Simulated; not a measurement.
Born–Oppenheimer molecular dynamics of a periodic cell of 15 atoms, Tl3Ga4Te8 (host TlGaTe2, host structure I4/mcm, one Tl atom removed), cell charge -1. It starts from an unrelaxed structure (largest force component 0.30 eV/Å).

Level of theory: DFT PBE, scalar-relativistic, plane waves, PAW. Settings: accuracy low, cutoff 420 eV, k mesh 1x1x1, fermi-dirac smearing 0.05 eV, no spin polarisation.

| Quantity | Value |
| --- | --- |
| ensemble | NVE (velocity Verlet) |
| time step | 3 fs |
| steps asked | 280 |
| starting velocities drawn for | 1000 K |
| seed | 226872 |

Frames 3 fs apart, positions in Å.

Velocities at 360.0 fs (Å/ps):

```
Tl 1.41 0.04 -1.74
Tl 0.83 0.63 0.53
Ga -0.38 -3.65 -1.53
Ga -3.30 -4.02 2.00
Te -2.67 -3.57 0.15
Te 3.38 2.52 1.86
Te -0.01 -1.63 0.87
Te 0.51 2.29 -4.05
Tl 1.44 1.67 2.81
Ga -1.73 4.57 -2.29
Ga -1.71 -1.01 -1.02
Te -0.87 -4.14 -0.16
Te -3.77 1.56 -1.09
Te -0.14 -0.03 0.02
Te 1.56 1.50 1.39
```

```xyz
15
Lattice="8.5976 0.0000 0.0000 0.0000 8.5976 0.0000 0.0000 0.0000 7.0023" Properties=species:S:1:pos:R:3 time_fs=360.0 energy_less_start_eV=0.594 T=672
Tl -0.043 -0.090 1.886
Tl -0.044 0.360 5.042
Ga 0.082 4.567 1.749
Ga 4.200 -0.222 1.701
Te 1.275 6.074 -0.040
Te 2.615 1.107 0.011
Te 3.082 6.982 3.450
Te 1.824 3.178 3.370
Tl 4.232 3.767 5.610
Ga 4.162 0.027 5.083
Ga 0.259 4.300 5.193
Te 5.423 1.639 3.236
Te 7.006 5.529 3.580
Te 7.458 2.994 0.122
Te 5.895 7.266 -0.028
15
Lattice="8.5976 0.0000 0.0000 0.0000 8.5976 0.0000 0.0000 0.0000 7.0023" Properties=species:S:1:pos:R:3 time_fs=363.0 energy_less_start_eV=0.617 T=660
Tl -0.039 -0.090 1.881
Tl -0.042 0.362 5.044
Ga 0.080 4.556 1.745
Ga 4.191 -0.234 1.706
Te 1.268 6.063 -0.040
Te 2.625 1.115 0.016
Te 3.082 6.977 3.453
Te 1.826 3.185 3.358
Tl 4.237 3.772 5.619
Ga 4.158 0.041 5.076
Ga 0.254 4.297 5.190
Te 5.421 1.626 3.236
Te 6.995 5.534 3.577
Te 7.457 2.994 0.122
Te 5.899 7.271 -0.024
15
Lattice="8.5976 0.0000 0.0000 0.0000 8.5976 0.0000 0.0000 0.0000 7.0023" Properties=species:S:1:pos:R:3 time_fs=366.0 energy_less_start_eV=0.638 T=648
Tl -0.035 -0.090 1.876
Tl -0.040 0.363 5.045
Ga 0.079 4.545 1.742
Ga 4.183 -0.245 1.711
Te 1.260 6.053 -0.039
Te 2.635 1.123 0.022
Te 3.080 6.971 3.456
Te 1.827 3.192 3.346
Tl 4.241 3.777 5.627
Ga 4.154 0.055 5.070
Ga 0.248 4.294 5.187
Te 5.418 1.614 3.235
Te 6.984 5.539 3.573
Te 7.457 2.993 0.121
Te 5.904 7.276 -0.020
15
Lattice="8.5976 0.0000 0.0000 0.0000 8.5976 0.0000 0.0000 0.0000 7.0023" Properties=species:S:1:pos:R:3 time_fs=369.0 energy_less_start_eV=0.658 T=637
Tl -0.031 -0.090 1.870
Tl -0.037 0.365 5.047
Ga 0.078 4.535 1.739
Ga 4.176 -0.255 1.715
Te 1.252 6.042 -0.039
Te 2.645 1.131 0.027
Te 3.079 6.964 3.460
Te 1.828 3.199 3.334
Tl 4.246 3.782 5.635
Ga 4.151 0.069 5.065
Ga 0.241 4.293 5.184
Te 5.416 1.601 3.235
Te 6.974 5.543 3.570
Te 7.455 2.990 0.121
Te 5.908 7.282 -0.016
15
Lattice="8.5976 0.0000 0.0000 0.0000 8.5976 0.0000 0.0000 0.0000 7.0023" Properties=species:S:1:pos:R:3 time_fs=372.0 energy_less_start_eV=0.675 T=628
Tl -0.027 -0.089 1.865
Tl -0.035 0.367 5.048
Ga 0.077 4.525 1.738
Ga 4.170 -0.264 1.717
Te 1.245 6.032 -0.039
Te 2.655 1.139 0.033
Te 3.076 6.957 3.464
Te 1.829 3.205 3.322
Tl 4.250 3.787 5.643
Ga 4.149 0.082 5.061
Ga 0.234 4.291 5.180
Te 5.414 1.588 3.235
Te 6.964 5.548 3.566
Te 7.454 2.988 0.120
Te 5.912 7.288 -0.013
15
Lattice="8.5976 0.0000 0.0000 0.0000 8.5976 0.0000 0.0000 0.0000 7.0023" Properties=species:S:1:pos:R:3 time_fs=375.0 energy_less_start_eV=0.688 T=620
Tl -0.023 -0.089 1.860
Tl -0.033 0.369 5.050
Ga 0.076 4.516 1.738
Ga 4.165 -0.272 1.718
Te 1.237 6.021 -0.039
Te 2.665 1.147 0.038
Te 3.073 6.948 3.468
Te 1.829 3.212 3.311
Tl 4.255 3.793 5.652
Ga 4.148 0.096 5.057
Ga 0.226 4.290 5.176
Te 5.412 1.576 3.235
Te 6.954 5.552 3.562
Te 7.452 2.984 0.118
Te 5.916 7.295 -0.009
15
Lattice="8.5976 0.0000 0.0000 0.0000 8.5976 0.0000 0.0000 0.0000 7.0023" Properties=species:S:1:pos:R:3 time_fs=378.0 energy_less_start_eV=0.697 T=615
Tl -0.019 -0.089 1.854
Tl -0.031 0.370 5.052
Ga 0.075 4.507 1.738
Ga 4.162 -0.280 1.719
Te 1.230 6.011 -0.039
Te 2.675 1.156 0.044
Te 3.070 6.939 3.473
Te 1.830 3.219 3.299
Tl 4.260 3.798 5.660
Ga 4.148 0.109 5.054
Ga 0.217 4.290 5.172
Te 5.410 1.563 3.236
Te 6.945 5.556 3.559
Te 7.451 2.979 0.117
Te 5.919 7.302 -0.006
15
Lattice="8.5976 0.0000 0.0000 0.0000 8.5976 0.0000 0.0000 0.0000 7.0023" Properties=species:S:1:pos:R:3 time_fs=381.0 energy_less_start_eV=0.704 T=611
Tl -0.015 -0.088 1.849
Tl -0.029 0.372 5.053
Ga 0.073 4.498 1.740
Ga 4.160 -0.286 1.718
Te 1.224 6.001 -0.039
Te 2.685 1.165 0.049
Te 3.065 6.930 3.478
Te 1.830 3.225 3.288
Tl 4.265 3.804 5.668
Ga 4.149 0.122 5.052
Ga 0.208 4.290 5.167
Te 5.408 1.551 3.236
Te 6.936 5.561 3.555
Te 7.448 2.974 0.114
Te 5.923 7.309 -0.003
15
Lattice="8.5976 0.0000 0.0000 0.0000 8.5976 0.0000 0.0000 0.0000 7.0023" Properties=species:S:1:pos:R:3 time_fs=384.0 energy_less_start_eV=0.708 T=609
Tl -0.012 -0.088 1.843
Tl -0.027 0.373 5.055
Ga 0.072 4.491 1.743
Ga 4.159 -0.293 1.716
Te 1.218 5.992 -0.039
Te 2.694 1.173 0.055
Te 3.060 6.920 3.484
Te 1.830 3.231 3.277
Tl 4.270 3.809 5.675
Ga 4.150 0.134 5.051
Ga 0.198 4.290 5.162
Te 5.407 1.539 3.236
Te 6.928 5.565 3.551
Te 7.446 2.967 0.112
Te 5.926 7.317 -0.001
15
Lattice="8.5976 0.0000 0.0000 0.0000 8.5976 0.0000 0.0000 0.0000 7.0023" Properties=species:S:1:pos:R:3 time_fs=387.0 energy_less_start_eV=0.710 T=608
Tl -0.008 -0.088 1.838
Tl -0.025 0.375 5.056
Ga 0.070 4.484 1.746
Ga 4.159 -0.298 1.713
Te 1.212 5.982 -0.040
Te 2.704 1.182 0.060
Te 3.055 6.909 3.491
Te 1.830 3.237 3.266
Tl 4.275 3.815 5.683
Ga 4.152 0.145 5.051
Ga 0.187 4.291 5.157
Te 5.405 1.527 3.236
Te 6.921 5.568 3.547
Te 7.443 2.960 0.109
Te 5.929 7.325 0.002
15
Lattice="8.5976 0.0000 0.0000 0.0000 8.5976 0.0000 0.0000 0.0000 7.0023" Properties=species:S:1:pos:R:3 time_fs=390.0 energy_less_start_eV=0.711 T=608
Tl -0.005 -0.088 1.833
Tl -0.023 0.376 5.058
Ga 0.067 4.477 1.751
Ga 4.160 -0.303 1.710
Te 1.206 5.973 -0.040
Te 2.713 1.191 0.065
Te 3.049 6.898 3.498
Te 1.829 3.243 3.256
Tl 4.280 3.821 5.691
Ga 4.154 0.155 5.051
Ga 0.176 4.292 5.151
Te 5.404 1.516 3.236
Te 6.913 5.572 3.542
Te 7.440 2.952 0.106
Te 5.931 7.334 0.004
15
Lattice="8.5976 0.0000 0.0000 0.0000 8.5976 0.0000 0.0000 0.0000 7.0023" Properties=species:S:1:pos:R:3 time_fs=393.0 energy_less_start_eV=0.712 T=607
Tl -0.002 -0.087 1.827
Tl -0.021 0.378 5.059
Ga 0.064 4.471 1.756
Ga 4.162 -0.308 1.705
Te 1.201 5.965 -0.041
Te 2.721 1.200 0.070
Te 3.043 6.887 3.505
Te 1.829 3.248 3.246
Tl 4.286 3.827 5.698
Ga 4.157 0.165 5.052
Ga 0.164 4.294 5.144
Te 5.404 1.505 3.237
Te 6.907 5.575 3.538
Te 7.436 2.943 0.102
Te 5.934 7.343 0.006
```

Of the whole run (840 fs, mean temperature of the second half 539 K): The conserved energy stayed within 0.069 meV per atom of its start (net change 0.03 meV per atom), so the integration is sound. The temperature averaged 0.54 of the 1000 K drawn at the start: a run that starts near a minimum puts about half its kinetic energy into the potential. A run of 0.84 ps of so small a system gives no equilibrium averages. Limits of this set-up: coarse k mesh, low accuracy level, charged cell in a uniform background, uncorrected.

Run time: 15 min on 1 thread of Arm Neoverse V1, with other jobs on the host, peak memory 0.61 GiB.
